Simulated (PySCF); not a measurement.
# C3H6BNSi: core binding energies at several levels of theory, part 2 of 4

PySCF 2.14.0. Atoms count from 0.

## 5. Core-electron binding energies: PBE0, X2C

Job settings and geometry (Å):

```
{"job": {"kind": "xps", "xc": "PBE0"}, "charge": 0, "multiplicity": 1}
C     -0.295388    -1.731840    -3.015826
C     -0.315344    -0.806604    -2.031181
B     -0.924331    -1.187537    -0.655347
N     -1.912135     2.874351    -2.076110
C     -1.026588     2.131122    -2.169952
Si     0.372346     0.908035    -2.317729
H      0.114132    -1.539626    -4.016525
H     -0.698853    -2.738908    -2.849772
H     -1.373132    -2.299798    -0.493677
H     -0.953212    -0.398687     0.260830
H      1.367527     1.296233    -1.279989
H      0.944707     1.069325    -3.684656
```

Method: delta-SCF UKS PBE0, pcX-2 on the ionised atom, pcseg-1 elsewhere, spin-free X2C.

Output:

```text
ground state, core basis on atom 0 (C), 149 functions
  cycle   1  E = -487.15413689  |g| = 3.77e-01
  cycle   2  E = -487.06723477  |g| = 7.26e-01
  cycle   3  E = -487.19107202  |g| = 1.27e-01
  cycle   4  E = -487.19432178  |g| = 4.93e-02
  cycle   5  E = -487.19483465  |g| = 1.91e-02
  cycle   6  E = -487.19492872  |g| = 3.14e-03
  cycle   7  E = -487.19493119  |g| = 9.25e-04
  cycle   8  E = -487.19493269  |g| = 1.06e-04
  E(ground) = -487.19489910 Eh
hole in C 1s of atom 0
  cycle   1  E = -475.91475364  |g| = 1.51e+00
  cycle   2  E = -474.08683835  |g| = 2.07e+00
  cycle   3  E = -476.17625670  |g| = 7.29e-01
  cycle   4  E = -476.40136689  |g| = 4.54e-01
  cycle   5  E = -476.46881252  |g| = 2.45e-01
  cycle   6  E = -476.49361406  |g| = 9.04e-02
  cycle   7  E = -476.49729869  |g| = 1.33e-02
  cycle   8  E = -476.49745570  |g| = 6.31e-03
  cycle   9  E = -476.49752536  |g| = 3.43e-03
  cycle  10  E = -476.49757140  |g| = 1.96e-03
  cycle  11  E = -476.49758986  |g| = 6.87e-04
  cycle  12  E = -476.49759073  |g| = 1.88e-04
  E(ion) = -476.49751814 Eh   <S^2> = 0.8023   hole on atom = 1.000   binding energy = 291.091 eV
ground state, core basis on atom 1 (C), 149 functions
  cycle   1  E = -487.19606827  |g| = 5.91e-02
  cycle   2  E = -487.19591430  |g| = 2.96e-02
  cycle   3  E = -487.19583187  |g| = 3.43e-02
  cycle   4  E = -487.19614063  |g| = 4.73e-03
  cycle   5  E = -487.19614598  |g| = 5.57e-04
  cycle   6  E = -487.19614669  |g| = 9.69e-05
  E(ground) = -487.19600897 Eh
hole in C 1s of atom 1
  cycle   1  E = -475.95538118  |g| = 1.52e+00
  cycle   2  E = -475.31295294  |g| = 1.80e+00
  cycle   3  E = -476.45919327  |g| = 4.08e-01
  cycle   4  E = -476.48861498  |g| = 3.15e-01
  cycle   5  E = -476.53005167  |g| = 1.09e-01
  cycle   6  E = -476.53515011  |g| = 2.35e-02
  cycle   7  E = -476.53548024  |g| = 4.40e-03
  cycle   8  E = -476.53552694  |g| = 2.77e-03
  cycle   9  E = -476.53555136  |g| = 1.51e-03
  cycle  10  E = -476.53556063  |g| = 5.31e-04
  cycle  11  E = -476.53556084  |g| = 1.57e-04
  E(ion) = -476.53544275 Eh   <S^2> = 0.7799   hole on atom = 1.000   binding energy = 290.089 eV
ground state, core basis on atom 2 (B), 149 functions
  cycle   1  E = -487.18709755  |g| = 4.75e-02
  cycle   2  E = -487.18703718  |g| = 2.41e-02
  cycle   3  E = -487.18708760  |g| = 1.97e-02
  cycle   4  E = -487.18718271  |g| = 4.42e-03
  cycle   5  E = -487.18719019  |g| = 5.66e-04
  cycle   6  E = -487.18718995  |g| = 3.02e-04
  E(ground) = -487.18717066 Eh
hole in B 1s of atom 2
  cycle   1  E = -479.56847475  |g| = 1.16e+00
  cycle   2  E = -477.68829181  |g| = 1.80e+00
  cycle   3  E = -479.77678445  |g| = 5.70e-01
  cycle   4  E = -479.93185903  |g| = 3.38e-01
  cycle   5  E = -479.96785503  |g| = 2.10e-01
  cycle   6  E = -479.98827593  |g| = 4.39e-02
  cycle   7  E = -479.98936090  |g| = 1.48e-02
  cycle   8  E = -479.98970169  |g| = 1.02e-02
  cycle   9  E = -479.98999712  |g| = 6.56e-03
  cycle  10  E = -479.99034988  |g| = 5.87e-03
  cycle  11  E = -479.99049602  |g| = 3.02e-03
  cycle  12  E = -479.99050146  |g| = 9.66e-04
  cycle  13  E = -479.99050174  |g| = 3.74e-04
  E(ion) = -479.99050295 Eh   <S^2> = 0.9186   hole on atom = 1.000   binding energy = 195.831 eV
ground state, core basis on atom 3 (N), 149 functions
  cycle   1  E = -487.20722119  |g| = 7.36e-02
  cycle   2  E = -487.20704697  |g| = 3.51e-02
  cycle   3  E = -487.20662037  |g| = 5.69e-02
  cycle   4  E = -487.20730578  |g| = 4.09e-03
  cycle   5  E = -487.20730940  |g| = 7.72e-04
  cycle   6  E = -487.20731036  |g| = 2.12e-04
  E(ground) = -487.20716798 Eh
hole in N 1s of atom 3
  cycle   1  E = -471.63548820  |g| = 1.85e+00
  cycle   2  E = -467.96861119  |g| = 2.74e+00
  cycle   3  E = -471.76848587  |g| = 9.18e-01
  cycle   4  E = -472.21307533  |g| = 5.37e-01
  cycle   5  E = -472.30901281  |g| = 2.61e-01
  cycle   6  E = -472.33275771  |g| = 5.21e-02
  cycle   7  E = -472.33431428  |g| = 2.08e-02
  cycle   8  E = -472.33453790  |g| = 1.00e-02
  cycle   9  E = -472.33460942  |g| = 4.25e-03
  cycle  10  E = -472.33463647  |g| = 2.03e-03
  cycle  11  E = -472.33465012  |g| = 8.35e-04
  cycle  12  E = -472.33465078  |g| = 1.80e-04
  E(ion) = -472.33448749 Eh   <S^2> = 0.7894   hole on atom = 1.000   binding energy = 404.706 eV
ground state, core basis on atom 4 (C), 149 functions
  cycle   1  E = -487.19901138  |g| = 6.98e-02
  cycle   2  E = -487.19724977  |g| = 9.83e-02
  cycle   3  E = -487.19905895  |g| = 3.70e-02
  cycle   4  E = -487.19935798  |g| = 2.35e-03
  cycle   5  E = -487.19935870  |g| = 3.66e-04
  E(ground) = -487.19921359 Eh
hole in C 1s of atom 4
  cycle   1  E = -475.95216095  |g| = 1.51e+00
  cycle   2  E = -471.45440688  |g| = 2.65e+00
  cycle   3  E = -472.62439833  |g| = 1.70e+00
  cycle   4  E = -476.13999991  |g| = 9.15e-01
  cycle   5  E = -476.16303159  |g| = 6.61e-01
  cycle   6  E = -476.46681270  |g| = 1.73e-01
  cycle   7  E = -476.48836841  |g| = 9.92e-02
  cycle   8  E = -476.49349144  |g| = 3.06e-02
  cycle   9  E = -476.49411969  |g| = 1.56e-02
  cycle  10  E = -476.49433124  |g| = 4.61e-03
  cycle  11  E = -476.49440674  |g| = 3.05e-03
  cycle  12  E = -476.49444199  |g| = 1.43e-03
  cycle  13  E = -476.49444679  |g| = 7.92e-04
  cycle  14  E = -476.49444749  |g| = 1.62e-04
  E(ion) = -476.49426146 Eh   <S^2> = 0.8011   hole on atom = 1.000   binding energy = 291.297 eV
ground state, core basis on atom 5 (Si), 160 functions
  cycle   1  E = -487.26180087  |g| = 2.09e-01
  cycle   2  E = -487.26185981  |g| = 3.06e-02
  cycle   3  E = -487.26178386  |g| = 3.17e-02
  cycle   4  E = -487.26194529  |g| = 1.50e-02
  cycle   5  E = -487.26199445  |g| = 2.35e-03
  cycle   6  E = -487.26199495  |g| = 5.14e-04
  cycle   7  E = -487.26199539  |g| = 5.43e-05
  E(ground) = -487.26178451 Eh
hole in Si 1s of atom 5
  cycle   1  E = -418.36803155  |g| = 4.38e+00
  cycle   2  E = -418.59099255  |g| = 1.99e+00
  cycle   3  E = -418.82133577  |g| = 1.12e+00
  cycle   4  E = -419.27819665  |g| = 6.10e-01
  cycle   5  E = -419.43587814  |g| = 1.42e-01
  cycle   6  E = -419.44515531  |g| = 4.50e-02
  cycle   7  E = -419.44609033  |g| = 1.64e-02
  cycle   8  E = -419.44623197  |g| = 3.34e-03
  cycle   9  E = -419.44623791  |g| = 8.41e-04
  cycle  10  E = -419.44623901  |g| = 2.51e-04
  E(ion) = -419.44604663 Eh   <S^2> = 0.7519   hole on atom = 1.000   binding energy = 1845.360 eV
hole in Si 2p of atom 5
  cycle   1  E = -482.97820775  |g| = 1.22e+00
  cycle   2  E = -482.85118387  |g| = 1.08e+00
  cycle   3  E = -483.12640459  |g| = 6.25e-01
  cycle   4  E = -483.29733022  |g| = 1.50e-01
  cycle   5  E = -483.30607180  |g| = 5.02e-02
  cycle   6  E = -483.30725539  |g| = 1.90e-02
  cycle   7  E = -483.30744082  |g| = 4.03e-03
  cycle   8  E = -483.30745054  |g| = 9.15e-04
  cycle   9  E = -483.30745109  |g| = 4.61e-04
  E(ion) = -483.30724150 Eh   <S^2> = 0.7524   hole on atom = 1.002   binding energy = 107.609 eV
  2p3/2 = 107.365 eV   2p1/2 = 107.983 eV
```

Wall time 53 s (1 thread of Arm Neoverse V2, shared host); peak memory 0.67 GiB.

Binding energies by hole, beside the orbital energy of the ground state; the difference holds orbital relaxation and, for a density functional, its self-interaction error:

```csv
hole,stands for,ΔSCF (eV; 2p as the shell's mean),−ε (eV),⟨S²⟩
C1s on C0,C0,291.09,280.0,0.802
C1s on C1,C1,290.09,278.9,0.780
B1s on B2,B2,195.83 (doubtful),185.2,0.919
N1s on N3,N3,404.71,391.8,0.789
C1s on C4,C4,291.30,279.1,0.801
Si1s on Si5,Si5,1845.36,1807.7,0.752
Si2p on Si5,Si5,107.57,100.5,0.752
```

Doubtful: the ion did not converge, its hole moved, or its ⟨S²⟩ is well above 0.75.

With the spin-orbit splitting: Si5 2p3/2 107.37, 2p1/2 107.98 eV. The table gives each 2p level as the mean over the whole 2p shell (two parts 2p3/2, one part 2p1/2), which differs a little from the single hole in the log.

## 6. Core holes by ΔSCF: PBE, X2C

The job, as its differences from that of step 5:

```diff
@@ -1,2 +1,2 @@
-{"job": {"kind": "xps", "xc": "PBE0"}, "charge": 0, "multiplicity": 1}
+{"job": {"kind": "xps", "xc": "PBE"}, "charge": 0, "multiplicity": 1}
 C     -0.295388    -1.731840    -3.015826
```

With the program's defaults for keys left out, this is: delta-SCF UKS PBE, pcX-2 on the ionised atom, pcseg-1 elsewhere, spin-free X2C.

Output:

```text
ground state, core basis on atom 0 (C), 149 functions
  cycle   1  E = -487.09324307  |g| = 4.54e-01
  cycle   2  E = -486.90227866  |g| = 9.68e-01
  cycle   3  E = -487.12648595  |g| = 3.41e-01
  cycle   4  E = -487.15181321  |g| = 7.84e-02
  cycle   5  E = -487.15284441  |g| = 4.66e-02
  cycle   6  E = -487.15338551  |g| = 1.29e-02
  cycle   7  E = -487.15344055  |g| = 2.87e-03
  cycle   8  E = -487.15344374  |g| = 4.41e-04
  E(ground) = -487.15337084 Eh
hole in C 1s of atom 0
  cycle   1  E = -475.88856150  |g| = 1.52e+00
  cycle   2  E = -472.81597650  |g| = 2.55e+00
  cycle   3  E = -475.46358615  |g| = 1.35e+00
  cycle   4  E = -476.27535983  |g| = 6.49e-01
  cycle   5  E = -476.37383229  |g| = 4.01e-01
  cycle   6  E = -476.46020799  |g| = 1.44e-01
  cycle   7  E = -476.46965738  |g| = 5.77e-02
  cycle   8  E = -476.47134097  |g| = 1.65e-02
  cycle   9  E = -476.47149586  |g| = 2.88e-03
  cycle  10  E = -476.47150316  |g| = 9.76e-04
  cycle  11  E = -476.47150496  |g| = 4.91e-04
  E(ion) = -476.47138668 Eh   <S^2> = 0.7807   hole on atom = 1.000   binding energy = 290.672 eV
ground state, core basis on atom 1 (C), 149 functions
  cycle   1  E = -487.15416318  |g| = 7.37e-02
  cycle   2  E = -487.15337320  |g| = 5.73e-02
  cycle   3  E = -487.15266092  |g| = 7.61e-02
  cycle   4  E = -487.15422047  |g| = 1.64e-02
  cycle   5  E = -487.15428041  |g| = 3.27e-03
  cycle   6  E = -487.15428426  |g| = 2.88e-04
  E(ground) = -487.15407584 Eh
hole in C 1s of atom 1
  cycle   1  E = -475.92401451  |g| = 1.53e+00
  cycle   2  E = -472.17001041  |g| = 2.69e+00
  cycle   3  E = -475.44892409  |g| = 1.39e+00
  cycle   4  E = -476.36070303  |g| = 5.61e-01
  cycle   5  E = -476.41175912  |g| = 4.27e-01
  cycle   6  E = -476.49075907  |g| = 1.65e-01
  cycle   7  E = -476.50415161  |g| = 3.88e-02
  cycle   8  E = -476.50491852  |g| = 9.90e-03
  cycle   9  E = -476.50497758  |g| = 1.64e-03
  cycle  10  E = -476.50498028  |g| = 6.50e-04
  cycle  11  E = -476.50498039  |g| = 2.85e-04
  E(ion) = -476.50479997 Eh   <S^2> = 0.7708   hole on atom = 1.000   binding energy = 289.782 eV
ground state, core basis on atom 2 (B), 149 functions
  cycle   1  E = -487.14598087  |g| = 5.80e-02
  cycle   2  E = -487.14574641  |g| = 3.60e-02
  cycle   3  E = -487.14561061  |g| = 4.22e-02
  cycle   4  E = -487.14602392  |g| = 1.43e-02
  cycle   5  E = -487.14608316  |g| = 2.58e-03
  cycle   6  E = -487.14608323  |g| = 1.19e-03
  cycle   7  E = -487.14608258  |g| = 1.21e-04
  E(ground) = -487.14604664 Eh
hole in B 1s of atom 2
  cycle   1  E = -479.53828575  |g| = 1.16e+00
  cycle   2  E = -476.63389219  |g| = 2.21e+00
  cycle   3  E = -479.36945602  |g| = 1.08e+00
  cycle   4  E = -479.79524269  |g| = 5.79e-01
  cycle   5  E = -479.74034394  |g| = 4.75e-01
  cycle   6  E = -479.94036612  |g| = 1.86e-01
  cycle   7  E = -479.95132572  |g| = 1.37e-01
  cycle   8  E = -479.96465007  |g| = 3.82e-02
  cycle   9  E = -479.96474925  |g| = 3.80e-02
  cycle  10  E = -479.96611404  |g| = 7.87e-03
  cycle  11  E = -479.96611242  |g| = 9.85e-03
  cycle  12  E = -479.96619036  |g| = 3.71e-03
  cycle  13  E = -479.96620669  |g| = 1.48e-03
  cycle  14  E = -479.96620839  |g| = 2.69e-04
  E(ion) = -479.96619807 Eh   <S^2> = 0.9126   hole on atom = 1.000   binding energy = 195.374 eV
ground state, core basis on atom 3 (N), 149 functions
  cycle   1  E = -487.16538639  |g| = 9.24e-02
  cycle   2  E = -487.16421494  |g| = 7.75e-02
  cycle   3  E = -487.16207424  |g| = 1.26e-01
  cycle   4  E = -487.16550011  |g| = 1.09e-02
  cycle   5  E = -487.16552978  |g| = 4.56e-03
  cycle   6  E = -487.16553646  |g| = 7.39e-04
  cycle   7  E = -487.16553675  |g| = 1.87e-04
  E(ground) = -487.16532085 Eh
hole in N 1s of atom 3
  cycle   1  E = -471.60933329  |g| = 1.86e+00
  cycle   2  E = -466.60277876  |g| = 2.94e+00
  cycle   3  E = -465.99143453  |g| = 2.17e+00
  cycle   4  E = -472.11166692  |g| = 6.65e-01
  cycle   5  E = -471.79646765  |g| = 9.49e-01
  cycle   6  E = -472.30728382  |g| = 5.84e-02
  cycle   7  E = -472.30678719  |g| = 6.28e-02
  cycle   8  E = -472.30904874  |g| = 3.17e-02
  cycle   9  E = -472.30956659  |g| = 8.18e-03
  cycle  10  E = -472.30960371  |g| = 2.69e-03
  cycle  11  E = -472.30960651  |g| = 9.34e-04
  cycle  12  E = -472.30960803  |g| = 3.51e-04
  E(ion) = -472.30937901 Eh   <S^2> = 0.7754   hole on atom = 1.000   binding energy = 404.251 eV
ground state, core basis on atom 4 (C), 149 functions
  cycle   1  E = -487.15683225  |g| = 8.67e-02
  cycle   2  E = -487.15024417  |g| = 1.79e-01
  cycle   3  E = -487.15654411  |g| = 6.07e-02
  cycle   4  E = -487.15735466  |g| = 7.68e-03
  cycle   5  E = -487.15736842  |g| = 2.44e-03
  cycle   6  E = -487.15737098  |g| = 4.52e-04
  E(ground) = -487.15714452 Eh
hole in C 1s of atom 4
  cycle   1  E = -475.92412307  |g| = 1.52e+00
  cycle   2  E = -469.77358947  |g| = 2.86e+00
  cycle   3  E = -471.51577591  |g| = 2.03e+00
  cycle   4  E = -476.16881912  |g| = 8.42e-01
  cycle   5  E = -476.30345431  |g| = 5.42e-01
  cycle   6  E = -476.45518080  |g| = 1.66e-01
  cycle   7  E = -476.46646823  |g| = 8.57e-02
  cycle   8  E = -476.46885984  |g| = 5.54e-02
  cycle   9  E = -476.47057879  |g| = 1.09e-02
  cycle  10  E = -476.47065952  |g| = 2.49e-03
  cycle  11  E = -476.47066567  |g| = 1.33e-03
  cycle  12  E = -476.47066797  |g| = 6.66e-04
  cycle  13  E = -476.47066905  |g| = 2.05e-04
  E(ion) = -476.47040408 Eh   <S^2> = 0.7770   hole on atom = 1.000   binding energy = 290.801 eV
ground state, core basis on atom 5 (Si), 160 functions
  cycle   1  E = -487.22073820  |g| = 2.68e-01
  cycle   2  E = -487.22061610  |g| = 5.07e-02
  cycle   3  E = -487.21961923  |g| = 7.36e-02
  cycle   4  E = -487.22071768  |g| = 3.36e-02
  cycle   5  E = -487.22100021  |g| = 6.99e-03
  cycle   6  E = -487.22100883  |g| = 2.67e-03
  cycle   7  E = -487.22101149  |g| = 3.14e-04
  E(ground) = -487.22070521 Eh
hole in Si 1s of atom 5
  cycle   1  E = -418.36152787  |g| = 4.42e+00
  cycle   2  E = -417.22790871  |g| = 2.80e+00
  cycle   3  E = -417.02940422  |g| = 2.06e+00
  cycle   4  E = -419.01047390  |g| = 9.65e-01
  cycle   5  E = -419.34438630  |g| = 4.48e-01
  cycle   6  E = -419.44415701  |g| = 1.00e-01
  cycle   7  E = -419.44673044  |g| = 6.92e-02
  cycle   8  E = -419.44926651  |g| = 2.25e-02
  cycle   9  E = -419.44954849  |g| = 4.44e-03
  cycle  10  E = -419.44955946  |g| = 1.41e-03
  cycle  11  E = -419.44956062  |g| = 4.52e-04
  E(ion) = -419.44928265 Eh   <S^2> = 0.7514   hole on atom = 1.000   binding energy = 1844.154 eV
hole in Si 2p of atom 5
  cycle   1  E = -482.94751319  |g| = 1.23e+00
  cycle   2  E = -482.03489469  |g| = 1.70e+00
  cycle   3  E = -482.69045127  |g| = 1.10e+00
  cycle   4  E = -483.23320522  |g| = 3.22e-01
  cycle   5  E = -483.26981726  |g| = 1.34e-01
  cycle   6  E = -483.27860607  |g| = 5.56e-02
  cycle   7  E = -483.28003054  |g| = 2.14e-02
  cycle   8  E = -483.28028385  |g| = 6.02e-03
  cycle   9  E = -483.28029989  |g| = 1.91e-03
  cycle  10  E = -483.28030172  |g| = 4.92e-04
  E(ion) = -483.28000293 Eh   <S^2> = 0.7516   hole on atom = 1.002   binding energy = 107.232 eV
  2p3/2 = 106.982 eV   2p1/2 = 107.607 eV
```

Wall time 27 s (1 thread of Arm Neoverse V2, shared host); peak memory 0.53 GiB.

Binding energies by hole, beside the orbital energy of the ground state; the difference holds orbital relaxation and, for a density functional, its self-interaction error:

```csv
hole,stands for,ΔSCF (eV; 2p as the shell's mean),−ε (eV),⟨S²⟩
C1s on C0,C0,290.67,270.7,0.781
C1s on C1,C1,289.78,269.7,0.771
B1s on B2,B2,195.37 (doubtful),177.7,0.913
N1s on N3,N3,404.25,380.9,0.775
C1s on C4,C4,290.80,269.8,0.777
Si1s on Si5,Si5,1844.15,1784.4,0.751
Si2p on Si5,Si5,107.19,95.0,0.752
```

Doubtful: the ion did not converge, its hole moved, or its ⟨S²⟩ is well above 0.75.

With the spin-orbit splitting: Si5 2p3/2 106.98, 2p1/2 107.61 eV. The table gives each 2p level as the mean over the whole 2p shell (two parts 2p3/2, one part 2p1/2), which differs a little from the single hole in the log.

(Part 2 of 4 ends here.)
